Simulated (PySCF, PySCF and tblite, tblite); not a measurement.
# C₆H₁₀O₂: conformers and averaged spectra, part 3 of 4

PySCF and tblite. Atoms count from 0. The steps go on from the part before.

### 17 Single-point energy, conformer 4: PBE0/def2-TZVP

The job: settings as JSON, then the geometry in Å.

```
{"job": {"xc": "PBE0", "basis": "def2-TZVP", "kind": "sp"}, "charge": 0, "multiplicity": 1}
C     -2.037190     0.077195     1.120355
C     -1.653576    -0.496030    -0.020159
C     -0.442246    -0.142599    -0.837581
C      0.674632    -1.180472    -0.647640
O      1.271318    -1.040180     0.615159
C      1.784398     0.237738     0.795362
O      0.812626     1.229172     0.723568
C      0.160835     1.226264    -0.524743
H     -2.932847    -0.263567     1.645663
H     -1.459979     0.884774     1.577398
H     -2.245242    -1.331219    -0.416157
H     -0.729123    -0.154174    -1.904078
H      1.436430    -1.050510    -1.445204
H      0.287203    -2.207271    -0.712802
H      2.223069     0.279726     1.800857
H      2.572389     0.435149     0.029760
H      0.881815     1.496816    -1.324176
H     -0.613272     2.005505    -0.487240
```

Log:

```text
coarse grid: 14888 points
cycle   1  E = -384.6608633239  dE =  1.181e+00  |g| = 7.704e-01  |ddm| = 3.155e+00
cycle   2  E = -384.5446373144  dE =  1.162e-01  |g| = 1.118e+00  |ddm| = 1.756e+00
cycle   3  E = -384.7702515794  dE = -2.256e-01  |g| = 9.087e-02  |ddm| = 1.235e+00
cycle   4  E = -384.7715692779  dE = -1.318e-03  |g| = 4.015e-02  |ddm| = 1.021e-01
cycle   5  E = -384.7719284026  dE = -3.591e-04  |g| = 1.424e-02  |ddm| = 4.269e-02
cycle   6  E = -384.7719709226  dE = -4.252e-05  |g| = 4.898e-03  |ddm| = 1.330e-02
cycle   7  E = -384.7719767643  dE = -5.842e-06  |g| = 6.243e-04  |ddm| = 3.697e-03
final grid: 143384 points
cycle   8  E = -384.7601583259  dE = -1.176e-04  |g| = 1.300e-02  |ddm| = 1.177e-01
cycle   9  E = -384.7601315458  dE =  2.678e-05  |g| = 1.793e-02  |ddm| = 2.121e-02
cycle  10  E = -384.7601898026  dE = -5.826e-05  |g| = 1.452e-03  |ddm| = 1.120e-02
cycle  11  E = -384.7601902141  dE = -4.115e-07  |g| = 4.675e-04  |ddm| = 1.836e-03
cycle  12  E = -384.7601902609  dE = -4.675e-08  |g| = 1.593e-04  |ddm| = 6.447e-04
cycle  13  E = -384.7601902663  dE = -5.404e-09  |g| = 6.473e-05  |ddm| = 1.627e-04
cycle  14  E = -384.7601902673  dE = -1.005e-09  |g| = 7.665e-06  |ddm| = 6.269e-05
cycle  15  E = -384.7601902673  dE = -1.125e-11  |g| = 3.362e-06  |ddm| = 1.449e-05
converged SCF energy = -384.7601902673
```

It took 33 s on 1 thread of Arm Neoverse V2, shared host; peak memory 1.1 GiB.

This run: HOMO -7.20 eV, LUMO 0.27 eV; dipole 1.89 D.

### 18 Shieldings, conformer 5: PBE0/pcSseg-1

The job: settings as JSON, then the geometry in Å.

```
{"job": {"xc": "PBE0", "basis": "pcSseg-1", "kind": "nmr", "pop": false}, "charge": 0, "multiplicity": 1}
C      2.868355     0.063104    -0.213914
C      1.574015     0.072209    -0.534018
C      0.444765    -0.188900     0.411482
C     -0.527123    -1.260904    -0.117249
O     -1.484776    -0.652618    -0.949808
C     -2.358825     0.157427    -0.222210
O     -1.741168     0.740367     0.882602
C     -0.405230     1.084515     0.612610
H      3.643700     0.268711    -0.956570
H      3.201286    -0.152553     0.806881
H      1.273026     0.294067    -1.566787
H      0.849087    -0.524040     1.380950
H     -1.014320    -1.781569     0.728547
H     -0.002763    -2.013624    -0.722443
H     -2.730578     0.921041    -0.933881
H     -3.213085    -0.422597     0.178581
H     -0.042727     1.675600     1.464378
H     -0.342399     1.726082    -0.288550
```

Log:

```text
coarse grid: 14888 points
cycle   1  E = -384.3996270396  dE =  1.162e+00  |g| = 7.269e-01  |ddm| = 3.711e+00
cycle   2  E = -384.3345758958  dE =  6.505e-02  |g| = 9.623e-01  |ddm| = 1.184e+00
cycle   3  E = -384.4962430573  dE = -1.617e-01  |g| = 8.036e-02  |ddm| = 7.199e-01
cycle   4  E = -384.4973026121  dE = -1.060e-03  |g| = 3.109e-02  |ddm| = 8.257e-02
cycle   5  E = -384.4975312959  dE = -2.287e-04  |g| = 9.022e-03  |ddm| = 3.587e-02
cycle   6  E = -384.4975458902  dE = -1.459e-05  |g| = 4.401e-03  |ddm| = 9.951e-03
cycle   7  E = -384.4975507998  dE = -4.910e-06  |g| = 4.383e-04  |ddm| = 3.469e-03
final grid: 143384 points
cycle   8  E = -384.5681291357  dE = -3.383e-05  |g| = 1.395e-02  |ddm| = 3.315e-02
cycle   9  E = -384.5680974105  dE =  3.173e-05  |g| = 1.944e-02  |ddm| = 2.129e-02
cycle  10  E = -384.5681652169  dE = -6.781e-05  |g| = 1.288e-03  |ddm| = 1.282e-02
cycle  11  E = -384.5681655941  dE = -3.772e-07  |g| = 2.384e-04  |ddm| = 1.144e-03
cycle  12  E = -384.5681656014  dE = -7.300e-09  |g| = 1.623e-04  |ddm| = 2.768e-04
cycle  13  E = -384.5681656080  dE = -6.648e-09  |g| = 1.984e-05  |ddm| = 1.474e-04
cycle  14  E = -384.5681656081  dE = -8.311e-11  |g| = 5.701e-06  |ddm| = 2.335e-05
converged SCF energy = -384.5681656081

GIAO shielding tensors (ppm)
atom      isotropic    diamagn.    paramagn.     s11        s22        s33       span
  0 C       61.568     253.585    -192.018    -50.811     81.339    154.174    204.985
  1 C       36.311     256.529    -220.218    -89.052     43.787    154.199    243.251
  2 C      137.447     248.668    -111.221    127.807    134.197    150.336     22.529
  3 C      119.330     246.653    -127.324     96.822    110.966    150.201     53.379
  4 O      298.000     398.258    -100.257    268.688    283.548    341.765     73.077
  5 C       89.852     239.361    -149.509     72.384     86.394    110.780     38.396
  6 O      291.903     396.672    -104.768    259.731    278.428    337.551     77.820
  7 C      119.183     246.900    -127.717     91.157    106.300    160.092     68.935
  8 H       26.013      28.286      -2.273     23.112     24.778     30.149      7.036
  9 H       26.076      30.752      -4.676     22.520     25.209     30.498      7.978
 10 H       25.038      31.795      -6.757     22.300     23.673     29.140      6.840
 11 H       28.964      33.870      -4.906     26.236     27.572     33.084      6.849
 12 H       27.511      30.797      -3.286     23.367     26.700     32.467      9.100
 13 H       27.918      30.231      -2.314     24.077     27.427     32.249      8.172
 14 H       26.324      27.791      -1.467     21.609     25.443     31.921     10.312
 15 H       26.324      27.245      -0.921     21.427     25.509     32.037     10.610
 16 H       27.546      30.141      -2.595     23.583     27.164     31.891      8.308
 17 H       28.185      31.129      -2.945     23.946     28.236     32.372      8.426
```

Wall time 24 s (1 thread of Arm Neoverse V2, shared host); peak memory 1.1 GiB.

This run: HOMO -7.10 eV, LUMO 0.18 eV; dipole 0.83 D.

### 19 Single-point energy, conformer 5: PBE0/def2-TZVP

Changed since step 18:

```diff
@@ -1,2 +1,2 @@
-{"job": {"xc": "PBE0", "basis": "pcSseg-1", "kind": "nmr", "pop": false}, "charge": 0, "multiplicity": 1}
+{"job": {"xc": "PBE0", "basis": "def2-TZVP", "kind": "sp"}, "charge": 0, "multiplicity": 1}
 C      2.868355     0.063104    -0.213914
```

Log:

```text
coarse grid: 14888 points
cycle   1  E = -384.6641575478  dE =  1.149e+00  |g| = 7.516e-01  |ddm| = 3.115e+00
cycle   2  E = -384.5790080767  dE =  8.515e-02  |g| = 1.037e+00  |ddm| = 1.585e+00
cycle   3  E = -384.7667220573  dE = -1.877e-01  |g| = 8.783e-02  |ddm| = 1.061e+00
cycle   4  E = -384.7679219209  dE = -1.200e-03  |g| = 3.667e-02  |ddm| = 9.231e-02
cycle   5  E = -384.7682436822  dE = -3.218e-04  |g| = 8.844e-03  |ddm| = 3.753e-02
cycle   6  E = -384.7682584939  dE = -1.481e-05  |g| = 3.686e-03  |ddm| = 8.578e-03
cycle   7  E = -384.7682617437  dE = -3.250e-06  |g| = 6.754e-04  |ddm| = 2.700e-03
final grid: 143384 points
cycle   8  E = -384.7558530646  dE = -9.027e-05  |g| = 1.369e-02  |ddm| = 1.278e-01
cycle   9  E = -384.7558227366  dE =  3.033e-05  |g| = 1.903e-02  |ddm| = 2.092e-02
cycle  10  E = -384.7558868810  dE = -6.414e-05  |g| = 1.404e-03  |ddm| = 1.195e-02
cycle  11  E = -384.7558872829  dE = -4.020e-07  |g| = 3.169e-04  |ddm| = 1.629e-03
cycle  12  E = -384.7558873012  dE = -1.825e-08  |g| = 1.493e-04  |ddm| = 3.441e-04
cycle  13  E = -384.7558873064  dE = -5.177e-09  |g| = 4.255e-05  |ddm| = 1.319e-04
cycle  14  E = -384.7558873068  dE = -4.322e-10  |g| = 7.124e-06  |ddm| = 4.963e-05
converged SCF energy = -384.7558873068
```

It took 28 s on 1 thread of Arm Neoverse V2, shared host; peak memory 1.1 GiB.

This run: HOMO -7.10 eV, LUMO 0.13 eV; dipole 0.75 D.

### 20 Couplings, conformer 1: B3LYP/pcSseg-1+pcJ-1

The job: settings as JSON, then the geometry in Å.

```
{"job": {"xc": "B3LYP", "basis": {"default": "pcSseg-1", "H": "pcJ-1"}, "nuclei": ["H", "F", "P", "Si", "B"], "kind": "j"}, "charge": 0, "multiplicity": 1}
C     -2.736370     0.306111     0.926807
C     -1.726520     0.141627     0.071323
C     -0.283071     0.060203     0.447379
C      0.540693     1.174676    -0.206232
O      1.909921     1.010071     0.057887
C      2.366005    -0.233930    -0.359058
O      1.722985    -1.285884     0.280660
C      0.340970    -1.276144     0.031797
H     -3.773238     0.357866     0.584234
H     -2.561177     0.395741     2.004034
H     -1.948817     0.056406    -1.001692
H     -0.172509     0.157329     1.540252
H      0.245719     2.161088     0.179370
H      0.358614     1.171269    -1.302905
H      2.233971    -0.330186    -1.462666
H      3.431747    -0.296053    -0.104171
H     -0.102248    -2.110078     0.594605
H      0.144568    -1.453795    -1.047826
```

Log:

```text
coarse grid: 14888 points
cycle   1  E = -384.8312585804  dE =  1.114e+00  |g| = 8.186e-01  |ddm| = 3.380e+00
cycle   2  E = -384.6992233010  dE =  1.320e-01  |g| = 1.194e+00  |ddm| = 1.637e+00
cycle   3  E = -384.9512330387  dE = -2.520e-01  |g| = 1.174e-01  |ddm| = 1.093e+00
cycle   4  E = -384.9535797461  dE = -2.347e-03  |g| = 4.918e-02  |ddm| = 1.315e-01
cycle   5  E = -384.9541320630  dE = -5.523e-04  |g| = 1.789e-02  |ddm| = 5.472e-02
cycle   6  E = -384.9542014260  dE = -6.936e-05  |g| = 6.458e-03  |ddm| = 1.681e-02
cycle   7  E = -384.9542120606  dE = -1.063e-05  |g| = 5.550e-04  |ddm| = 5.104e-03
cycle   8  E = -384.9542121262  dE = -6.560e-08  |g| = 2.140e-04  |ddm| = 7.031e-04
final grid: 143384 points
cycle   9  E = -385.0411316603  dE = -5.736e-05  |g| = 8.018e-03  |ddm| = 3.297e-02
cycle  10  E = -385.0411193753  dE =  1.229e-05  |g| = 1.145e-02  |ddm| = 1.303e-02
cycle  11  E = -385.0411447089  dE = -2.533e-05  |g| = 1.308e-03  |ddm| = 8.270e-03
cycle  12  E = -385.0411450660  dE = -3.572e-07  |g| = 3.103e-04  |ddm| = 1.316e-03
cycle  13  E = -385.0411450822  dE = -1.612e-08  |g| = 1.777e-04  |ddm| = 3.126e-04
cycle  14  E = -385.0411450899  dE = -7.728e-09  |g| = 2.899e-05  |ddm| = 1.551e-04
cycle  15  E = -385.0411450901  dE = -1.809e-10  |g| = 5.394e-06  |ddm| = 3.086e-05
converged SCF energy = -385.0411450901

Indirect spin-spin couplings (Hz)
  i      j    bonds     total        FC       PSO       DSO        SD
  8 H    9 H    2      2.129     2.282     3.262    -3.414         -
  8 H   10 H    3     11.417    11.861     0.030    -0.474         -
  8 H   11 H    4     -0.331    -0.008     1.140    -1.464         -
  8 H   15 H    7     -0.152     0.013     0.803    -0.968         -
  9 H   10 H    3     17.695    18.586     2.210    -3.101         -
  9 H   11 H    4     -0.368    -0.594    -1.622     1.848         -
 10 H   11 H    3     11.182    11.573     2.192    -2.583         -
 10 H   12 H    4     -0.283    -0.217     0.428    -0.494         -
 10 H   15 H    6     -0.209    -0.016     1.001    -1.194         -
 10 H   16 H    4     -0.283    -0.216     0.430    -0.497         -
 11 H   12 H    3      5.272     5.210    -0.217     0.279         -
 11 H   13 H    3     11.309    11.660     2.106    -2.457         -
 11 H   14 H    5     -0.350    -0.052     1.398    -1.696         -
 11 H   15 H    5     -0.168     0.078     0.955    -1.201         -
 11 H   16 H    3      5.277     5.215    -0.218     0.280         -
 11 H   17 H    3     11.310    11.661     2.106    -2.457         -
 12 H   13 H    2    -12.712   -12.660     1.537    -1.589         -
 12 H   14 H    4     -0.836    -0.531     1.457    -1.762         -
 12 H   15 H    4      0.375     0.675     1.756    -2.056         -
 12 H   16 H    4      2.090     2.335     1.570    -1.815         -
 12 H   17 H    4     -0.700    -0.457     1.342    -1.586         -
 13 H   14 H    4      0.236    -0.041    -1.662     1.939         -
 13 H   15 H    4     -0.926    -0.602     1.479    -1.803         -
 13 H   16 H    4     -0.700    -0.457     1.342    -1.586         -
 14 H   15 H    2     -7.908    -7.810     1.703    -1.801         -
 14 H   16 H    4     -0.837    -0.532     1.458    -1.762         -
 14 H   17 H    4      0.233    -0.044    -1.660     1.937         -
 15 H   16 H    4      0.374     0.674     1.756    -2.056         -
 15 H   17 H    4     -0.928    -0.604     1.480    -1.803         -
 16 H   17 H    2    -12.718   -12.665     1.538    -1.590         -
```

Wall time 47 s (1 thread of Arm Neoverse V2, shared host); peak memory 1 GiB.

In short: HOMO -7.06 eV, LUMO -0.25 eV; dipole 1.81 D.

### 21 Couplings, conformer 2: B3LYP/pcSseg-1+pcJ-1

The job: settings as JSON, then the geometry in Å.

```
{"job": {"xc": "B3LYP", "basis": {"default": "pcSseg-1", "H": "pcJ-1"}, "nuclei": ["H", "F", "P", "Si", "B"], "kind": "j"}, "charge": 0, "multiplicity": 1}
C      2.650722    -0.581631    -0.276695
C      1.746629     0.397503    -0.213985
C      0.382837     0.321860     0.394823
C      0.017073    -1.023112     1.011240
O     -1.299545    -0.994962     1.504077
C     -2.212101    -0.659549     0.512019
O     -1.979874     0.598511    -0.033044
C     -0.708025     0.675383    -0.622348
H      3.624839    -0.418320    -0.744404
H      2.468670    -1.578220     0.134932
H      2.002755     1.372901    -0.649137
H      0.313265     1.079021     1.198049
H      0.676352    -1.274455     1.854595
H      0.120434    -1.823004     0.247439
H     -2.184560    -1.427471    -0.297137
H     -3.208146    -0.639421     0.973872
H     -0.584387     1.699766    -1.004266
H     -0.637737    -0.020136    -1.486063
```

Log:

```text
coarse grid: 14888 points
cycle   1  E = -384.8309571417  dE =  1.122e+00  |g| = 8.174e-01  |ddm| = 3.392e+00
cycle   2  E = -384.7025254233  dE =  1.284e-01  |g| = 1.186e+00  |ddm| = 1.639e+00
cycle   3  E = -384.9507766478  dE = -2.483e-01  |g| = 1.139e-01  |ddm| = 1.088e+00
cycle   4  E = -384.9530084584  dE = -2.232e-03  |g| = 4.495e-02  |ddm| = 1.234e-01
cycle   5  E = -384.9534839777  dE = -4.755e-04  |g| = 1.433e-02  |ddm| = 5.016e-02
cycle   6  E = -384.9535233312  dE = -3.935e-05  |g| = 6.767e-03  |ddm| = 1.507e-02
cycle   7  E = -384.9535350148  dE = -1.168e-05  |g| = 5.454e-04  |ddm| = 5.197e-03
cycle   8  E = -384.9535350774  dE = -6.259e-08  |g| = 2.231e-04  |ddm| = 7.044e-04
final grid: 143384 points
cycle   9  E = -385.0390892906  dE = -5.868e-05  |g| = 7.264e-03  |ddm| = 3.267e-02
cycle  10  E = -385.0390800024  dE =  9.288e-06  |g| = 1.007e-02  |ddm| = 1.208e-02
cycle  11  E = -385.0391005946  dE = -2.059e-05  |g| = 1.168e-03  |ddm| = 7.302e-03
cycle  12  E = -385.0391008671  dE = -2.726e-07  |g| = 2.683e-04  |ddm| = 1.195e-03
cycle  13  E = -385.0391008785  dE = -1.135e-08  |g| = 1.471e-04  |ddm| = 2.914e-04
cycle  14  E = -385.0391008838  dE = -5.265e-09  |g| = 3.333e-05  |ddm| = 1.373e-04
cycle  15  E = -385.0391008840  dE = -2.468e-10  |g| = 6.067e-06  |ddm| = 3.070e-05
converged SCF energy = -385.0391008840

Indirect spin-spin couplings (Hz)
  i      j    bonds     total        FC       PSO       DSO        SD
  8 H    9 H    2      1.040     1.143     3.164    -3.267         -
  8 H   10 H    3     12.591    13.034     0.013    -0.456         -
  8 H   11 H    4     -3.146    -2.889     1.180    -1.437         -
  8 H   15 H    7     -0.193    -0.014     0.856    -1.034         -
  9 H   10 H    3     18.989    19.871     2.194    -3.076         -
  9 H   11 H    4     -3.255    -3.035     0.869    -1.088         -
  9 H   12 H    5      0.228    -0.077    -1.597     1.902         -
  9 H   13 H    5      0.226    -0.176    -2.000     2.402         -
  9 H   15 H    7     -0.160    -0.006     0.754    -0.907         -
 10 H   11 H    3      4.554     4.544     0.146    -0.135         -
 10 H   12 H    4     -0.856    -0.622     1.179    -1.413         -
 10 H   13 H    4     -0.809    -0.574     1.172    -1.407         -
 10 H   15 H    6     -0.244    -0.048     1.050    -1.247         -
 10 H   17 H    4     -0.196    -0.196     0.143    -0.143         -
 11 H   12 H    3      4.321     4.279    -0.165     0.207         -
 11 H   13 H    3     10.991    11.339     2.126    -2.474         -
 11 H   14 H    5     -0.365    -0.064     1.410    -1.711         -
 11 H   16 H    3      4.924     4.856    -0.145     0.213         -
 11 H   17 H    3     11.475    11.822     2.137    -2.484         -
 12 H   13 H    2    -12.416   -12.390     1.475    -1.501         -
 12 H   14 H    4     -0.814    -0.517     1.431    -1.728         -
 12 H   15 H    4      0.310     0.605     1.740    -2.035         -
 12 H   16 H    4      2.275     2.527     1.570    -1.822         -
 12 H   17 H    4     -0.661    -0.418     1.319    -1.563         -
 13 H   14 H    4      0.273    -0.017    -1.717     2.007         -
 13 H   15 H    4     -0.935    -0.615     1.457    -1.777         -
 13 H   16 H    4     -0.652    -0.403     1.304    -1.553         -
 14 H   15 H    2     -7.878    -7.780     1.698    -1.796         -
 14 H   16 H    4     -0.825    -0.518     1.446    -1.753         -
 14 H   17 H    4      0.221    -0.055    -1.676     1.952         -
 15 H   16 H    4      0.347     0.648     1.755    -2.057         -
 15 H   17 H    4     -0.932    -0.605     1.481    -1.808         -
 16 H   17 H    2    -12.525   -12.472     1.540    -1.593         -
```

It took 48 s on 1 thread of Arm Neoverse V2, shared host; peak memory 1 GiB.

Key values: HOMO -7.24 eV, LUMO -0.15 eV; dipole 1.73 D.

### 22 Couplings, conformer 3: B3LYP/pcSseg-1+pcJ-1

The job: settings as JSON, then the geometry in Å.

```
{"job": {"xc": "B3LYP", "basis": {"default": "pcSseg-1", "H": "pcJ-1"}, "nuclei": ["H", "F", "P", "Si", "B"], "kind": "j"}, "charge": 0, "multiplicity": 1}
C      2.758945     0.273390     0.301137
C      1.439567     0.368259     0.468759
C      0.417228    -0.313364    -0.389221
C     -0.527155     0.699639    -1.050081
O     -1.358564     1.305124    -0.090544
C     -2.094840     0.360046     0.613781
O     -1.293198    -0.538747     1.307119
C     -0.461209    -1.263612     0.434994
H      3.456930     0.794750     0.961825
H      3.193573    -0.329450    -0.504052
H      1.034975     0.978983     1.283674
H      0.926198    -0.892795    -1.178292
H     -1.143968     0.182168    -1.815355
H      0.033028     1.502842    -1.548771
H     -2.703330     0.898475     1.352541
H     -2.757862    -0.197219    -0.089842
H     -1.077354    -1.883446    -0.250821
H      0.148277    -1.938722     1.051672
```

Log:

```text
coarse grid: 14888 points
cycle   1  E = -384.8267899344  dE =  1.108e+00  |g| = 8.282e-01  |ddm| = 3.370e+00
cycle   2  E = -384.6813104814  dE =  1.455e-01  |g| = 1.226e+00  |ddm| = 1.687e+00
cycle   3  E = -384.9512275297  dE = -2.699e-01  |g| = 1.081e-01  |ddm| = 1.147e+00
cycle   4  E = -384.9532197485  dE = -1.992e-03  |g| = 3.963e-02  |ddm| = 1.144e-01
cycle   5  E = -384.9536006383  dE = -3.809e-04  |g| = 9.769e-03  |ddm| = 4.186e-02
cycle   6  E = -384.9536183336  dE = -1.770e-05  |g| = 4.533e-03  |ddm| = 9.423e-03
cycle   7  E = -384.9536234876  dE = -5.154e-06  |g| = 6.695e-04  |ddm| = 3.927e-03
final grid: 143384 points
cycle   8  E = -385.0405082685  dE = -5.754e-05  |g| = 7.632e-03  |ddm| = 3.682e-02
cycle   9  E = -385.0404961835  dE =  1.209e-05  |g| = 1.090e-02  |ddm| = 1.325e-02
cycle  10  E = -385.0405205511  dE = -2.437e-05  |g| = 1.338e-03  |ddm| = 8.185e-03
cycle  11  E = -385.0405209538  dE = -4.027e-07  |g| = 3.200e-04  |ddm| = 1.211e-03
cycle  12  E = -385.0405209728  dE = -1.900e-08  |g| = 1.674e-04  |ddm| = 3.146e-04
cycle  13  E = -385.0405209791  dE = -6.317e-09  |g| = 3.017e-05  |ddm| = 1.638e-04
cycle  14  E = -385.0405209793  dE = -1.828e-10  |g| = 4.211e-06  |ddm| = 3.149e-05
converged SCF energy = -385.0405209793

Indirect spin-spin couplings (Hz)
  i      j    bonds     total        FC       PSO       DSO        SD
  8 H    9 H    2      2.273     2.401     3.241    -3.370         -
  8 H   10 H    3     11.505    11.913    -0.022    -0.385         -
  8 H   11 H    4     -0.455    -0.131     1.181    -1.506         -
  8 H   15 H    7     -0.165     0.018     0.884    -1.067         -
  9 H   10 H    3     18.171    19.037     2.137    -3.003         -
  9 H   11 H    4     -0.353    -0.572    -1.575     1.793         -
  9 H   12 H    5     -0.341    -0.237     0.526    -0.630         -
  9 H   14 H    7     -0.184     0.006     0.874    -1.063         -
  9 H   16 H    5     -0.342    -0.238     0.524    -0.627         -
 10 H   11 H    3     11.458    11.854     2.166    -2.562         -
 10 H   12 H    4     -0.511    -0.252     1.437    -1.696         -
 10 H   13 H    4     -0.212    -0.196     0.017    -0.033         -
 10 H   15 H    6     -0.158     0.057     1.082    -1.296         -
 10 H   16 H    4     -0.507    -0.248     1.439    -1.698         -
 10 H   17 H    4     -0.215    -0.194     0.038    -0.059         -
 11 H   12 H    3      3.052     2.940    -0.354     0.466         -
 11 H   13 H    3      1.485     1.517     0.270    -0.303         -
 11 H   14 H    5      0.731     1.061     1.641    -1.972         -
 11 H   15 H    5     -0.171    -0.006     0.746    -0.911         -
 11 H   16 H    3      3.038     2.928    -0.349     0.459         -
 11 H   17 H    3      1.500     1.531     0.269    -0.300         -
 12 H   13 H    2    -12.430   -12.347     1.608    -1.690         -
 12 H   14 H    4     -0.923    -0.597     1.496    -1.821         -
 12 H   15 H    4      0.281     0.006    -1.666     1.942         -
 12 H   17 H    4     -0.500    -0.262     1.310    -1.548         -
 13 H   14 H    4      0.412     0.708     1.756    -2.052         -
 13 H   15 H    4     -0.811    -0.512     1.444    -1.743         -
 13 H   16 H    4     -0.496    -0.258     1.311    -1.550         -
 13 H   17 H    4      2.453     2.708     1.604    -1.859         -
 14 H   15 H    2     -7.824    -7.726     1.683    -1.781         -
 14 H   16 H    4     -0.915    -0.589     1.494    -1.819         -
 14 H   17 H    4      0.423     0.719     1.757    -2.053         -
 15 H   16 H    4      0.274    -0.006    -1.683     1.962         -
 15 H   17 H    4     -0.804    -0.505     1.439    -1.738         -
 16 H   17 H    2    -12.393   -12.311     1.608    -1.690         -
```

Wall time 48 s (1 thread of Arm Neoverse V2, shared host); peak memory 1 GiB.

In short: HOMO -6.97 eV, LUMO 0.07 eV; dipole 1.89 D.

[end of part 3 of 4]
